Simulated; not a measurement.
# Ca4Si3: one candidate of a structure search, part 2 of 2

Aim: relax a trial structure of Ca4Si3 and see where it ends.

DFT PBE, scalar-relativistic, plane waves, PAW.

### 4 Final relaxation

The end of the coarse run is made exact in the group found at a tolerance of 0.06 Å and reduced to its primitive cell.

File input.yaml:

```yaml
crystal:
  lattice:
    - [6.1217771006, 0.0, 0.0]
    - [0.0, 6.1217771006, 0.0]
    - [0.0, 0.0, 6.1217771006]
  atoms:
    - { symbol: Ca, position: [0.5, 0.5, 0.0] }
    - { symbol: Ca, position: [0.0, 0.5, 0.5] }
    - { symbol: Ca, position: [0.5, 0.0, 0.5] }
    - { symbol: Ca, position: [0.5, 0.5, 0.5] }
    - { symbol: Si, position: [0.5, 0.0, 0.0] }
    - { symbol: Si, position: [0.0, 0.5, 0.0] }
    - { symbol: Si, position: [0.0, 0.0, 0.5] }
basis:
  ecutwfc: 420
kpoints:
  mp_grid: { grid: [6, 6, 6] }
hamiltonian:
  xc: pbe
scf:
  occupations: { method: gaussian, width: 0.1 }
output:
  forces: true
  stress: true
  eigenvalues: true
relax:
  adjacent_minimum: "off"
  f_tol: 0.01
  max_steps: 80
  cell: { stress_tol: 0.05 }
```

Run with:

```console
$ dft run input.yaml --threads 1 --pin off --max-ram 2560MiB --backend cpu --events-out ev --progress --plain --runs-dir out
```

The program printed, cut to the lines that bear on the results:

```text
Warning: RAYON_NUM_THREADS=1 ignored (pool sized by the plan → 1); use --threads N
[...]
Pseudopotentials: kind: paw
Pseudopotential: Ca, paw, valence charge 10, recommended cutoff 420 eV (normal), Ca.paw
Pseudopotential: Si, paw, valence charge 4, recommended cutoff 420 eV (normal), Si.paw
Functional definition: PBE
[...]
Crystal: 7 atoms, lattice volume = 229.421 Å³
Basis set: ecut = 420 eV, 4457 PW (Γ), exchange–correlation on 90×90×90 points (8 copies of the dense FFT grid, shifted against one another)
Bands: 33, of which v1, the nominal top of the filled ones, is band 26 counted from 1 (25 counted from 0)
Symmetry: 48 space group operations
Space group: Pm-3m (ITA 221), of the structure as read, at distance tolerance 6.1e-5 Å
k-points: 20 of 216
[...]
SCF iter   1: F=—  HF=-9169.492280 eV  |F-HF|=—  |Δ(HF+E_count)|=         —  Δρ=2.12e-3  dr2=2.07e-2  ethr=1.77e-3  ⟨swp⟩=8.6  Hψ=3228  notcnv=0
[...]
  atom   6  Si    -0.00000000     0.00000000    -0.00000000
  atom   7  Si    -0.00000000     0.00000000     0.00000000
[...]
--- Stress (GPa, compression-positive) ---
        0.000704      -0.000000       0.000000
        0.000000       0.000704       0.000000
        0.000000       0.000000       0.000704
  P = ⅓ Tr σ = 0.0007 GPa (0.007 kbar)
--- Band table (eV; the first three rows and the last of 20) ---
[...]
--- Relaxed structure (1 steps of the walk, 1 accepted, 1 SCFs on fresh bases) ---
  F+E_penalty+E_count = -9169.49192445 eV   max|allowed force component| = 4.252e-29 eV/Å   (the final SCF, on the basis selected at the relaxed cell)
  cell:  # Å, volume = 229.4207 Å³
    - [6.1217771006, 0.0, 0.0]
    - [0.0, 6.1217771006, 0.0]
    - [0.0, 0.0, 6.1217771006]
  atoms:
    - { symbol: Ca, position: [0.5, 0.5, 0.0] }
    - { symbol: Ca, position: [0.0, 0.5, 0.5] }
    - { symbol: Ca, position: [0.5, 0.0, 0.5] }
    - { symbol: Ca, position: [0.5, 0.5, 0.5] }
    - { symbol: Si, position: [0.5, 0.0, 0.0] }
    - { symbol: Si, position: [0.0, 0.5, 0.0] }
    - { symbol: Si, position: [0.0, 0.0, 0.5] }
```

Run time: 18 s. Hardware: 1 thread of Arm Neoverse V2, shared host; peak memory 0.47 GiB.

The steps of the relaxation:

```csv
step,E - E(step 1) (eV/cell),largest force component (eV/Å),pressure (GPa),volume (Å³)
1,0.0000,0.0000,0.00,229.42
2,0.0000,0.0000,0.00,229.42
```

Step 1 is the start. Step 2 repeats the geometry before it on a plane-wave basis chosen anew for that cell, so its energy need not be comparable with the rows above.

|  | before | after | change |
| --- | --- | --- | --- |
| a (Å) | 6.122 | 6.122 | 0.0 % |
| b (Å) | 6.122 | 6.122 | 0.0 % |
| c (Å) | 6.122 | 6.122 | 0.0 % |
| volume (Å³/atom) | 32.77 | 32.77 | 0.0 % |
| shortest distance (Å) | 3.061 | 3.061 | 0.0 % |
| space group (0.01 Å) | Pm-3m | Pm-3m | same |

Forces and stress were held to the start's 48 operations: a distortion of lower symmetry was not tested.

### 5 Results

This closing draws on all 2 parts. Changes of volume or cell count from the first structure of part 1.

```
                              quantity                                                                      value
symmetry at the end (tolerance 0.05 Å)                                                space group Pm-3m (No. 221)
                     conventional cell  a = 6.122 Å, b = 6.122 Å, c = 6.122 Å, α = 90.00°, β = 90.00°, γ = 90.00°
                                volume                                                              32.77 Å³/atom
              energy over the elements                                                              +0.77 eV/atom
                       gap on the mesh                                                               none (metal)
```

The space group Pm-3m (No. 221) is kept, and the volume per atom grows by 29.7 % from the first guess. With a positive formation energy it can't be a ground state. No finished test with a distortion of lower symmetry is shown, so the end may be a saddle point.
